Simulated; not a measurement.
**GaB10: one candidate of a structure search**

Aim: relax a trial structure of GaB10 and see where it ends.

Program: an electronic-structure code. Level of theory: DFT PBE, scalar-relativistic, plane waves, PAW. These are calculated values, not measurements.

## (1) Starting point

It takes space group Pm-3m (No. 221, cubic). The conventional cell has a = 4.614 Å, b = 4.614 Å, c = 4.614 Å, α = 90.00°, β = 90.00°, γ = 90.00°. Ga (site symmetry m-3m) has 6 B at 1.54 Å as nearest neighbours. Around B (site symmetry 4/mmm) lie 10 B at 2.31 to 2.43 Å. B (site symmetry 4mm) is surrounded by 1 B at 1.53 Å and 1 Ga at 1.54 Å. B (site symmetry m-3m) is surrounded by 6 B at 2.31 Å.

Coordinates:

```cif
data_structure
_symmetry_space_group_name_H-M 'Pm-3m'
_symmetry_Int_Tables_number 221
_cell_length_a 4.6140
_cell_length_b 4.6140
_cell_length_c 4.6140
_cell_angle_alpha 90.000
_cell_angle_beta 90.000
_cell_angle_gamma 90.000
_cell_volume 98.23
loop_
_atom_site_label
_atom_site_type_symbol
_atom_site_symmetry_multiplicity
_atom_site_Wyckoff_symbol
_atom_site_fract_x
_atom_site_fract_y
_atom_site_fract_z
_atom_site_occupancy
Ga1 Ga 1 a 0.00000 0.00000 0.00000 1
B1 B 3 c 0.00000 0.50000 0.50000 1
B2 B 6 e 0.33416 0.00000 0.00000 1
B3 B 1 b 0.50000 0.50000 0.50000 1
```

A structure generator made this guess: random cell by space group and Wyckoff sites (Pm-3m, No. 221). Lengths come from tabulated atomic sizes and are only a guess.

## (2) Probe: one point on a coarse mesh

input.yaml reads:

```yaml
crystal:
  lattice:
    - [4.61399596, 0.0, 0.0]
    - [0.0, 4.61399596, 0.0]
    - [0.0, 0.0, 4.61399596]
  atoms:
    - { symbol: Ga, position: [0.0, 0.0, 0.0] }
    - { symbol: B, position: [0.0, 0.5, 0.5] }
    - { symbol: B, position: [0.5, 0.0, 0.5] }
    - { symbol: B, position: [0.5, 0.5, 0.0] }
    - { symbol: B, position: [0.3341571, 0.0, 0.0] }
    - { symbol: B, position: [0.6658429, 0.0, 0.0] }
    - { symbol: B, position: [0.0, 0.3341571, 0.0] }
    - { symbol: B, position: [0.0, 0.6658429, 0.0] }
    - { symbol: B, position: [0.0, 0.0, 0.3341571] }
    - { symbol: B, position: [0.0, 0.0, 0.6658429] }
    - { symbol: B, position: [0.5, 0.5, 0.5] }
basis:
  ecutwfc: 420
kpoints:
  mp_grid: { grid: [4, 4, 4] }
hamiltonian:
  xc: pbe
scf:
  occupations: { method: gaussian, width: 0.1 }
  lower_state_search: "off"
output:
  forces: true
  stress: true
  eigenvalues: true
```

Started as:

```sh
> dft run input.yaml --threads 1 --pin off --max-ram 2048MiB --backend cpu --events-out ev --progress --plain --runs-dir out
```

Output, shortened:

```text
[...]
SCF converged after 9 iterations
Free energy (F): -5303.584223 eV
[...]
E sigma→0 (E₀):  -5303.577672 eV
Entropy (-TS):   -0.013101 eV (-1.191 meV/atom)
Fermi energy:    8.859083 eV
[...]
--- Forces (eV/Å), atoms counted from 1 ---
  atom   1  Ga     0.00000000    -0.00000000     0.00000000
  atom   2  B      0.00000000     0.00000000    -0.00000000
  atom   3  B      0.00000000     0.00000000    -0.00000000
  atom   4  B      0.00000000     0.00000000     0.00000000
  atom   5  B     14.90606515     0.00000000     0.00000000
  atom   6  B    -14.90606515    -0.00000000     0.00000000
  atom   7  B     -0.00000000    14.90606515     0.00000000
  atom   8  B      0.00000000   -14.90606515     0.00000000
[...]
--- Stress (GPa, compression-positive) ---
       60.446162       0.000000       0.000000
        0.000000      60.446162       0.000000
        0.000000       0.000000      60.446162
  P = ⅓ Tr σ = 60.4462 GPa (604.462 kbar)
--- Band table (eV; the first three rows and the last of 10) ---
[...]
```

Run time: 4.2 s. Hardware: 1 thread of Arm Neoverse V1, shared host; peak memory 0.33 GiB.

The probe gives pressure 60.4 GPa, largest force 14.91 eV/Å, gap on this mesh none (metal). A cheap, loose relaxation comes first.

## (3) A loose first relaxation

input.yaml, as its differences from that of step 2:

```diff
@@ -30 +30,6 @@
   eigenvalues: true
+relax:
+  adjacent_minimum: "off"
+  f_tol: 0.04
+  max_steps: 70
+  cell: { stress_tol: 0.4 }
```

Started as:

```sh
> dft run input.yaml --threads 1 --pin off --max-ram 2048MiB --backend cpu --events-out ev --progress --plain --runs-dir out
```

Output:

```text
Warning: RAYON_NUM_THREADS=1 ignored (pool sized by the plan → 1); use --threads N
Engine: dft, aarch64-unknown-linux-gnu
Pseudopotentials: kind: paw
Pseudopotential: Ga, paw, valence charge 13, recommended cutoff 420 eV (normal), Ga.paw
Pseudopotential: B, paw, valence charge 3, recommended cutoff 420 eV (normal), B.paw
Functional definition: PBE
  parameter kappa = 0.804
  parameter beta = 0.06672455060314922
  exchange = pbe_x(kappa = kappa, mu = beta*pi^2/3)
  correlation = pbe_c(beta = beta)
Crystal: 11 atoms, lattice volume = 98.227 Å³
Basis set: ecut = 420 eV, 1935 PW (Γ), exchange–correlation on 64×64×64 points (8 copies of the dense FFT grid, shifted against one another)
Bands: 33, of which v1, the nominal top of the filled ones, is band 22 counted from 1 (21 counted from 0)
Symmetry: 48 space group operations
Space group: Pm-3m (ITA 221), of the structure as read, at distance tolerance 4.6e-5 Å
k-points: 10 of 64
Non-local potential: Ga, projectors of the file, l = 0: 2, l = 1: 2, l = 2: 3, l = 3: 1
Non-local potential: B, projectors of the file, l = 0: 2, l = 1: 2, l = 2: 1
PAW form: soft (Blöchl's): semilocal exchange-correlation on the pseudo side does not see the compensation charge
PAW one-centre angular grid: Ga, 590 points (default); XC on 64 Gauss nodes
PAW one-centre angular grid: B, 110 points (default); XC on 64 Gauss nodes
Initial density: superposition of atomic densities (neutral atoms: chi_scale 0, normalization atom), corrected by the library's trained network
Initial wavefunctions: pseudopotential atomic-orbital guess
Functional: x = pbe(κ = 0.804, μ = 0.2195149727645171), c = pbe(β = 0.06672455060314922)
SCF iter   1: F=—  HF=-5308.721166 eV  |F-HF|=—  |Δ(HF+E_count)|=         —  Δρ=8.07e-2  dr2=1.94e1  ethr=1.77e-3  ⟨swp⟩=5.4  Hψ=1412  notcnv=0  defer=6
preconditioner: auto → Kerker (q_TF=auto, 2.377 Å⁻¹)  [metal: Δε(μ)=0.088 eV  Ē_g=12.142 eV  σ=0.100 eV  W_gap=0.41  n_scr=26 (ndim 8)  ℏωp=24.6 eV  f_vac=0.000  D(μ)=0.89/eV (n_scr^D=0)]
SCF iter   2: F=—  HF=-5305.028975 eV  |F-HF|=—  |Δ(HF+E_count)|=    3.69e0  Δρ=4.02e-2  dr2=4.58e0  ethr=1.77e-3  ⟨swp⟩=3.2  Hψ=707  notcnv=0  defer=47
preconditioner: auto → Resta (q_TF=auto, 2.377 Å⁻¹)  ε∞=4.7  [insulator: Δε(μ)=0.232 eV  Ē_g=12.695 eV  σ=0.100 eV  W_gap=0.68  n_scr=26 (ndim 8)  ℏωp=24.6 eV  f_vac=0.000  D(μ)=2.15/eV (n_scr^D=18)  ε∞_Penn≈4.7]
SCF iter   3: F=—  HF=-5303.754018 eV  |F-HF|=—  |Δ(HF+E_count)|=    1.27e0  Δρ=1.74e-2  dr2=4.28e-1  ethr=1.77e-3  ⟨swp⟩=3.1  Hψ=725  notcnv=0  defer=59
SCF iter   4: F=—  HF=-5303.599615 eV  |F-HF|=—  |Δ(HF+E_count)|=   1.54e-1  Δρ=8.03e-3  dr2=3.90e-2  ethr=9.94e-4  ⟨swp⟩=4.1  Hψ=625  notcnv=0  defer=59
SCF iter   5: F=—  HF=-5303.583443 eV  |F-HF|=—  |Δ(HF+E_count)|=   1.62e-2  Δρ=2.34e-3  dr2=3.76e-3  ethr=9.08e-5  ⟨swp⟩=2.3  Hψ=554  notcnv=0  defer=58
SCF iter   6: F=—  HF=-5303.584212 eV  |F-HF|=—  |Δ(HF+E_count)|=   7.69e-4  Δρ=4.08e-4  dr2=2.40e-4  ethr=8.74e-6  ⟨swp⟩=2.6  Hψ=443  notcnv=0  defer=58
SCF iter   7: F=—  HF=-5303.584193 eV  |F-HF|=—  |Δ(HF+E_count)|=   1.92e-5  Δρ=1.39e-4  dr2=2.11e-5  ethr=5.57e-7  ⟨swp⟩=2.1  Hψ=416  notcnv=0  defer=58
SCF iter   8: F=—  HF=-5303.584222 eV  |F-HF|=—  |Δ(HF+E_count)|=   2.97e-5  Δρ=4.99e-5  dr2=2.11e-6  ethr=4.91e-8  ⟨swp⟩=2.1  Hψ=498  notcnv=0  defer=58
SCF iter   9: F=-5303.584223 eV  HF=-5303.584223 eV  |F-HF|=2.79e-9  |Δ(HF+E_count)|=   3.97e-7  Δρ=5.86e-6  dr2=3.55e-8  ethr=2.33e-10  ⟨swp⟩=12.2  Hψ=1957  notcnv=0
SCF 1 converged in 9 iterations: F = -5303.584223 eV  dr2 = 3.55e-8
relax step   1: F+E_penalty+E_count = -5303.58422279 eV  Δ(F+E_penalty+E_count) = +0.000e0 eV  max|allowed force component| = 1.491e1 eV/Å  Δτ_max = 0.0000 Å  P = +60.446 GPa  Ω = 98.227 Å³  (9 SCF iters, dr2 threshold 1.00e-7 eV, accepted)
Crystal: 11 atoms, lattice volume = 107.967 Å³
Basis set: ecut = 420 eV, 2103 PW (Γ), exchange–correlation on 64×64×64 points (8 copies of the dense FFT grid, shifted against one another)
Initial density: handed on by an earlier stage of this run
Initial wavefunctions: those handed on with the density
iter 1 solved again at ethr=1.00e-3 eV; its pass at ethr=3.10e-3 eV (dr2=4.31e-1 eV) is discarded
SCF iter   1: F=—  HF=-5310.000709 eV  |F-HF|=—  |Δ(HF+E_count)|=         —  Δρ=1.79e-2  dr2=4.35e-1  ethr=1.00e-3  ⟨swp⟩=1.5  Hψ=1913  notcnv=0
preconditioner: auto → Kerker (q_TF=auto, 2.340 Å⁻¹)  [metal: Δε(μ)=0.060 eV  Ē_g=12.087 eV  σ=0.100 eV  W_gap=0.32  n_scr=26 (ndim 8)  ℏωp=23.4 eV  f_vac=0.000  D(μ)=4.00/eV (n_scr^D=26)]
SCF iter   2: F=—  HF=-5309.904480 eV  |F-HF|=—  |Δ(HF+E_count)|=   9.62e-2  Δρ=9.97e-3  dr2=1.01e-1  ethr=1.00e-3  ⟨swp⟩=2.1  Hψ=425  notcnv=0
SCF iter   3: F=—  HF=-5309.879921 eV  |F-HF|=—  |Δ(HF+E_count)|=   2.46e-2  Δρ=4.09e-3  dr2=2.16e-2  ethr=2.36e-4  ⟨swp⟩=2.0  Hψ=657  notcnv=0  defer=14
SCF iter   4: F=—  HF=-5309.873161 eV  |F-HF|=—  |Δ(HF+E_count)|=   6.76e-3  Δρ=1.11e-3  dr2=1.69e-3  ethr=5.02e-5  ⟨swp⟩=2.0  Hψ=594  notcnv=0  defer=14
SCF iter   5: F=—  HF=-5309.872523 eV  |F-HF|=—  |Δ(HF+E_count)|=   6.38e-4  Δρ=6.00e-4  dr2=3.69e-4  ethr=3.93e-6  ⟨swp⟩=2.7  Hψ=503  notcnv=0  defer=14
SCF iter   6: F=—  HF=-5309.872523 eV  |F-HF|=—  |Δ(HF+E_count)|=   1.99e-7  Δρ=1.54e-4  dr2=1.56e-5  ethr=8.59e-7  ⟨swp⟩=2.4  Hψ=537  notcnv=0  defer=14
SCF iter   7: F=—  HF=-5309.872537 eV  |F-HF|=—  |Δ(HF+E_count)|=   1.45e-5  Δρ=3.92e-5  dr2=1.85e-6  ethr=3.63e-8  ⟨swp⟩=2.0  Hψ=517  notcnv=0  defer=14
SCF iter   8: F=-5309.872537 eV  HF=-5309.872537 eV  |F-HF|=5.68e-8  |Δ(HF+E_count)|=   1.02e-7  Δρ=1.01e-5  dr2=8.26e-8  ethr=2.56e-9  ⟨swp⟩=8.4  Hψ=1600  notcnv=0
SCF 2 converged in 8 iterations: F = -5309.872537 eV  dr2 = 8.26e-8
relax step   2: F+E_penalty+E_count = -5309.87253733 eV  Δ(F+E_penalty+E_count) = -6.288e0 eV  max|allowed force component| = 6.773e0 eV/Å  Δτ_max = 0.0551 Å  P = +32.252 GPa  Ω = 107.967 Å³  energy of the carried Pulay correction = -1.455e-2 eV  (8 SCF iters, dr2 threshold 1.10e-6 eV, accepted)
Crystal: 11 atoms, lattice volume = 123.042 Å³
Basis set: ecut = 420 eV, 2469 PW (Γ), exchange–correlation on 64×64×64 points (8 copies of the dense FFT grid, shifted against one another)
iter 1 solved again at ethr=1.78e-3 eV; its pass at ethr=3.10e-3 eV (dr2=7.65e-1 eV) is discarded
SCF iter   1: F=—  HF=-5313.099456 eV  |F-HF|=—  |Δ(HF+E_count)|=         —  Δρ=2.02e-2  dr2=7.63e-1  ethr=1.78e-3  ⟨swp⟩=1.1  Hψ=2118  notcnv=0
preconditioner: auto → Resta (q_TF=auto, 2.290 Å⁻¹)  ε∞=4.9  [insulator: Δε(μ)=0.278 eV  Ē_g=11.055 eV  σ=0.100 eV  W_gap=0.61  n_scr=26 (ndim 8)  ℏωp=22.0 eV  f_vac=0.000  D(μ)=1.09/eV (n_scr^D=6)  ε∞_Penn≈4.9]
SCF iter   2: F=—  HF=-5312.909855 eV  |F-HF|=—  |Δ(HF+E_count)|=   1.90e-1  Δρ=7.58e-3  dr2=6.28e-2  ethr=1.77e-3  ⟨swp⟩=2.6  Hψ=508  notcnv=0
SCF iter   3: F=—  HF=-5312.890069 eV  |F-HF|=—  |Δ(HF+E_count)|=   1.98e-2  Δρ=2.58e-3  dr2=6.65e-3  ethr=1.46e-4  ⟨swp⟩=2.4  Hψ=575  notcnv=0  defer=3
SCF iter   4: F=—  HF=-5312.890609 eV  |F-HF|=—  |Δ(HF+E_count)|=   5.41e-4  Δρ=1.67e-3  dr2=2.46e-3  ethr=1.55e-5  ⟨swp⟩=2.5  Hψ=552  notcnv=0  defer=3
SCF iter   5: F=—  HF=-5312.889954 eV  |F-HF|=—  |Δ(HF+E_count)|=   6.55e-4  Δρ=4.34e-4  dr2=2.04e-4  ethr=5.72e-6  ⟨swp⟩=2.6  Hψ=537  notcnv=0  defer=3
SCF iter   6: F=—  HF=-5312.890134 eV  |F-HF|=—  |Δ(HF+E_count)|=   1.80e-4  Δρ=1.03e-4  dr2=1.41e-5  ethr=4.76e-7  ⟨swp⟩=2.0  Hψ=492  notcnv=0  defer=3
SCF iter   7: F=—  HF=-5312.890139 eV  |F-HF|=—  |Δ(HF+E_count)|=   5.61e-6  Δρ=3.73e-5  dr2=1.89e-6  ethr=3.27e-8  ⟨swp⟩=2.0  Hψ=499  notcnv=0  defer=3
SCF iter   8: F=-5312.890140 eV  HF=-5312.890140 eV  |F-HF|=7.71e-8  |Δ(HF+E_count)|=   1.00e-6  Δρ=1.00e-5  dr2=1.56e-7  ethr=2.56e-9  ⟨swp⟩=10.4  Hψ=1786  notcnv=0
SCF 3 converged in 8 iterations: F = -5312.890140 eV  dr2 = 1.56e-7
relax step   3: F+E_penalty+E_count = -5312.89014040 eV  Δ(F+E_penalty+E_count) = -3.018e0 eV  max|allowed force component| = 1.556e0 eV/Å  Δτ_max = 0.0448 Å  P = +10.477 GPa  Ω = 123.042 Å³  energy of the carried Pulay correction = -3.456e-2 eV  (8 SCF iters, dr2 threshold 1.10e-6 eV, accepted)
[... 13 lines left out ...]
relax step   4: F+E_penalty+E_count = -5313.32345914 eV  Δ(F+E_penalty+E_count) = -4.333e-1 eV  max|allowed force component| = 2.835e-1 eV/Å  Δτ_max = 0.0128 Å  P = +2.931 GPa  Ω = 132.273 Å³  energy of the carried Pulay correction = -4.554e-2 eV  (8 SCF iters, dr2 threshold 1.10e-6 eV, accepted)
[... 12 lines left out ...]
relax step   5: F+E_penalty+E_count = -5313.33569915 eV  Δ(F+E_penalty+E_count) = -1.224e-2 eV  max|allowed force component| = 8.723e-1 eV/Å  Δτ_max = 0.0028 Å  P = -1.392 GPa  Ω = 139.033 Å³  energy of the carried Pulay correction = -5.305e-2 eV  (7 SCF iters, dr2 threshold 1.10e-6 eV, accepted)
[... 11 lines left out ...]
relax step   6: F+E_penalty+E_count = -5313.36581965 eV  Δ(F+E_penalty+E_count) = -3.012e-2 eV  max|allowed force component| = 1.256e-1 eV/Å  Δτ_max = 0.0081 Å  P = -0.053 GPa  Ω = 137.368 Å³  energy of the carried Pulay correction = -5.124e-2 eV  (7 SCF iters, dr2 threshold 1.10e-6 eV, accepted)
[... 8 lines left out ...]
relax step   7: F+E_penalty+E_count = -5313.36651419 eV  Δ(F+E_penalty+E_count) = -6.945e-4 eV  max|allowed force component| = 5.575e-3 eV/Å  Δτ_max = 0.0012 Å  P = +0.006 GPa  Ω = 137.184 Å³  energy of the carried Pulay correction = -5.103e-2 eV  (4 SCF iters, dr2 threshold 9.86e-7 eV, accepted)
[... 12 lines left out ...]
relax step   8: F+E_penalty+E_count = -5313.52280470 eV  Δ(F+E_penalty+E_count) = -1.563e-1 eV  max|allowed force component| = 1.393e-2 eV/Å  Δτ_max = 0.0000 Å  P = +1.074 GPa  Ω = 137.184 Å³  stress off target by 1.07e0 GPa  SCF on the basis re-selected at this cell (its energy is not comparable with the rows above)  (7 SCF iters)
[... 11 lines left out ...]
relax step   9: F+E_penalty+E_count = -5313.52793185 eV  Δ(F+E_penalty+E_count) = -5.127e-3 eV  max|allowed force component| = 3.463e-5 eV/Å  Δτ_max = 0.0008 Å  P = +0.124 GPa  Ω = 138.946 Å³  energy of the carried Pulay correction = -1.448e-3 eV  (6 SCF iters, dr2 threshold 1.10e-6 eV, accepted)
iter 1 solved again at ethr=1.56e-7 eV; its pass at ethr=3.10e-3 eV (dr2=6.69e-5 eV) is discarded
SCF iter   1: F=—  HF=-5313.529054 eV  |F-HF|=—  |Δ(HF+E_count)|=         —  Δρ=1.41e-4  dr2=1.09e-6  ethr=1.56e-7  ⟨swp⟩=3.7  Hψ=2287  notcnv=0
preconditioner: auto → Kerker (q_TF=auto, 2.244 Å⁻¹)  [metal: Δε(μ)=0.035 eV  Ē_g=10.139 eV  σ=0.100 eV  W_gap=0.19  n_scr=26 (ndim 8)  ℏωp=20.7 eV  f_vac=0.000  D(μ)=6.65/eV (n_scr^D=56)]
SCF iter   2: F=—  HF=-5313.529244 eV  |F-HF|=—  |Δ(HF+E_count)|=   1.90e-4  Δρ=7.14e-5  dr2=2.60e-7  ethr=2.54e-9  ⟨swp⟩=2.2  Hψ=457  notcnv=0
SCF iter   3: F=—  HF=-5313.529308 eV  |F-HF|=—  |Δ(HF+E_count)|=   6.40e-5  Δρ=8.17e-6  dr2=5.74e-8  ethr=6.04e-10  ⟨swp⟩=2.1  Hψ=532  notcnv=0
SCF iter   4: F=—  HF=-5313.529309 eV  |F-HF|=—  |Δ(HF+E_count)|=   5.37e-7  Δρ=3.79e-6  dr2=1.20e-8  ethr=1.33e-10  ⟨swp⟩=2.4  Hψ=538  notcnv=0
SCF iter   5: F=-5313.529309 eV  HF=-5313.529309 eV  |F-HF|=2.33e-8  |Δ(HF+E_count)|=   2.15e-8  Δρ=1.66e-6  dr2=1.78e-9  ethr=1.64e-11  ⟨swp⟩=6.1  Hψ=1256  notcnv=0
SCF 10 converged in 5 iterations: F = -5313.529309 eV  dr2 = 1.78e-9
relax step  10: F+E_penalty+E_count = -5313.52930857 eV  Δ(F+E_penalty+E_count) = -1.377e-3 eV  max|allowed force component| = 1.051e-4 eV/Å  Δτ_max = 0.0000 Å  P = +0.127 GPa  Ω = 138.946 Å³  stress off target by 1.27e-1 GPa  SCF on the basis re-selected at this cell (its energy is not comparable with the rows above)  (5 SCF iters)
basis re-selected at this cell: Δ(F+E_penalty+E_count) = -1.377e-3 eV, ΔP = +0.003 GPa vs the last step (what re-selecting the basis moved, of the pressure what is left beyond the Pulay correction that the steps carried, after the strain that the cell walked since its last selection, with what the two solves' SCF thresholds leave and, on support functions, any second-order correction that the steps lacked; it is no measure of the basis error at this ecutwfc). This SCF's stress stands 1.27e-1 GPa from its target on what of the cell is left free (relax.cell.stress_tol is 4.00e-1 GPa) and its largest allowed force component is 1.05e-4 eV/Å (relax.f_tol is 4.00e-2 eV/Å): within both
SCF converged after 5 iterations
Free energy (F): -5313.529309 eV
Harris-Foulkes:  -5313.529309 eV  (|F-HF|=2.33e-8)
Internal energy: -5313.496075 eV  (E = F + TS)
E sigma→0 (E₀):  -5313.512692 eV
Entropy (-TS):   -0.033234 eV (-3.021 meV/atom)
Fermi energy:    5.046818 eV
--- Per-component energies (eV) ---
  E_band       = -120.509438
  E_kinetic    = 520.246034
  E_local      = -3171.060638  (includes V_loc(G=0)·N_el)
  E_nonlocal   = 554.437455
  E_hartree    = 1398.182409
  E_xc         = -365.766644
  E_vxc        = -406.578917  (∫ρ·V_xc dr)
  E_paw        = -2760.267881  (= ΣΔE_a)
  E_vpaw       = -413.918870  (= ΣTr[D̂ρ^β])
  E_aug_tail   = -0.000142  (compensation charges beyond the density's cutoff)
  E_ewald      = -1489.266668
  E_smearing   = -0.033234  (= −TS)
  E_closure    = 0.000000  (closes the sum)
  Σ components = -5313.529309   (vs F -5313.529309, Δ=0.00e0)
--- Forces (eV/Å), atoms counted from 1 ---
  atom   1  Ga    -0.00000000     0.00000000     0.00000000
  atom   2  B      0.00000000     0.00000000     0.00000000
  atom   3  B      0.00000000    -0.00000000    -0.00000000
  atom   4  B     -0.00000000     0.00000000     0.00000000
  atom   5  B      0.00010513    -0.00000000    -0.00000000
  atom   6  B     -0.00010513     0.00000000     0.00000000
  atom   7  B     -0.00000000     0.00010513     0.00000000
  atom   8  B      0.00000000    -0.00010513    -0.00000000
  atom   9  B     -0.00000000     0.00000000     0.00010513
  atom  10  B      0.00000000     0.00000000    -0.00010513
  atom  11  B     -0.00000000     0.00000000     0.00000000
  max |Σ_I F_I| component: 1.04e-17 eV/Å
--- Stress (GPa, compression-positive) ---
        0.127018       0.000000      -0.000000
        0.000000       0.127018      -0.000000
       -0.000000      -0.000000       0.127018
  P = ⅓ Tr σ = 0.1270 GPa (1.270 kbar)
--- Band table (eV; the first three rows and the last of 10) ---
  k-point 0: bands = ["-11.9785", "-11.9785", "-11.5278", "-11.5278", "-11.5278", "-7.9339", "-3.3412", "-3.3412", "-3.2859", "-2.1459", "-2.1459", "-2.1459", "-0.2913", "1.5402", "1.5402", "2.8023", "2.8023", "2.8023", "2.8162", "2.8162", "2.8162", "4.7827", "5.5310", "5.5310", "5.5310", "5.9507", "5.9507", "5.9507", "7.2756", "7.2756", "9.7249", "9.7249", "9.7249"]
  k-point 1: bands = ["-11.9784", "-11.9768", "-11.5293", "-11.5293", "-11.5278", "-7.7869", "-4.4481", "-3.2481", "-3.1713", "-2.0052", "-2.0052", "-0.7515", "-0.6188", "0.5606", "1.2673", "2.0259", "2.0259", "3.0016", "3.0016", "3.6942", "4.0821", "4.3333", "5.0105", "5.0105", "5.9989", "6.5083", "7.0391", "7.2150", "7.4966", "7.4966", "8.6642", "9.5842", "9.8550"]
  k-point 2: bands = ["-11.9782", "-11.9751", "-11.5308", "-11.5308", "-11.5278", "-7.6009", "-5.1181", "-3.1412", "-2.9984", "-1.8385", "-1.8385", "-1.1078", "0.0062", "0.4472", "1.2594", "1.4276", "1.4276", "3.2628", "3.2856", "3.2856", "4.5275", "4.5275", "5.0395", "6.0025", "6.0494", "6.3458", "6.5095", "7.1536", "8.3581", "9.1158", "9.2547", "9.8878", "9.8878"]
  k-point 9: bands = ["-11.9730", "-11.9730", "-11.5342", "-11.5342", "-11.5342", "-6.9907", "-4.4689", "-4.4689", "-4.4689", "-1.5769", "-1.5769", "-1.5769", "-0.7279", "0.7010", "0.7010", "0.7010", "5.1689", "5.1689", "5.1689", "5.2176", "5.2176", "5.7374", "5.7374", "5.7374", "6.5911", "6.5911", "6.5911", "7.0941", "7.0941", "7.0941", "7.4162", "7.4162", "8.4161"]
--- Relaxed structure (8 steps of the walk, 8 accepted, 2 SCFs on fresh bases) ---
  F+E_penalty+E_count = -5313.52930857 eV   max|allowed force component| = 1.051e-4 eV/Å   (the final SCF, on the basis selected at the relaxed cell)
  cell:  # Å, volume = 138.9459 Å³
    - [5.179428964976892, 8.265449344661888e-34, 1.6771639932372177e-33]
    - [-7.141990210435998e-34, 5.179428964976892, -3.851859888774472e-34]
    - [3.7314892672502695e-33, -3.851859888774472e-34, 5.179428964976892]
  atoms:
    - { symbol: Ga, position: [-5.810443494742706e-19, -1.367163175233497e-19, 1.3671631752335668e-19] }
    - { symbol: B, position: [-5.810443494742595e-19, 0.49999999999999994, 0.49999999999999994] }
    - { symbol: B, position: [0.49999999999999994, -1.3671631752335863e-19, 0.49999999999999994] }
    - { symbol: B, position: [0.49999999999999994, 0.49999999999999994, 1.367163175233468e-19] }
    - { symbol: B, position: [0.35962628450622275, -1.367163175233601e-19, 1.367163175233547e-19] }
    - { symbol: B, position: [0.6403737154937771, -1.3671631752335514e-19, 1.3671631752335694e-19] }
    - { symbol: B, position: [-5.810443494742703e-19, 0.35962628450622275, 1.3671631752335706e-19] }
    - { symbol: B, position: [-5.8104434947426535e-19, 0.6403737154937771, 1.3671631752335367e-19] }
    - { symbol: B, position: [-5.810443494742596e-19, -1.367163175233588e-19, 0.35962628450622275] }
    - { symbol: B, position: [-5.810443494742601e-19, -1.367163175233588e-19, 0.640373715493777] }
    - { symbol: B, position: [0.49999999999999994, 0.49999999999999994, 0.49999999999999994] }
```

Wall time 36 s (1 thread of Arm Neoverse V1, shared host); peak memory 0.38 GiB.

The steps of the relaxation:

| step | E - E(step 1) (eV/cell) | largest force component (eV/Å) | pressure (GPa) | volume (Å³) |
| --- | --- | --- | --- | --- |
| 1 | 0.0000 | 14.9061 | 60.45 | 98.23 |
| 2 | -6.2883 | 6.7735 | 32.25 | 107.97 |
| 3 | -9.3059 | 1.5561 | 10.48 | 123.04 |
| 4 | -9.7392 | 0.2835 | 2.93 | 132.27 |
| 5 | -9.7515 | 0.8723 | -1.39 | 139.03 |
| 6 | -9.7816 | 0.1256 | -0.05 | 137.37 |
| 7 | -9.7823 | 0.0056 | 0.01 | 137.18 |
| 8 | -9.9386 | 0.0139 | 1.07 | 137.18 |
| 9 | -9.9437 | 0.0000 | 0.12 | 138.95 |
| 10 | -9.9451 | 0.0001 | 0.13 | 138.95 |

Step 1 is the start. Steps 8, 10 each repeat the geometry before them on a plane-wave basis chosen anew, so the energy can jump there without any move.

|  | before | after | change |
| --- | --- | --- | --- |
| a (Å) | 4.614 | 5.179 | +12.3 % |
| b (Å) | 4.614 | 5.179 | +12.3 % |
| c (Å) | 4.614 | 5.179 | +12.3 % |
| volume (Å³/atom) | 8.93 | 12.63 | +41.5 % |
| shortest distance (Å) | 1.530 | 1.454 | -5.0 % |
| space group (0.01 Å) | Pm-3m | Pm-3m | same |

The run keeps the 48 symmetry operations of the start, so it could not have lowered the symmetry.

(Part 1 of 2 ends here.)
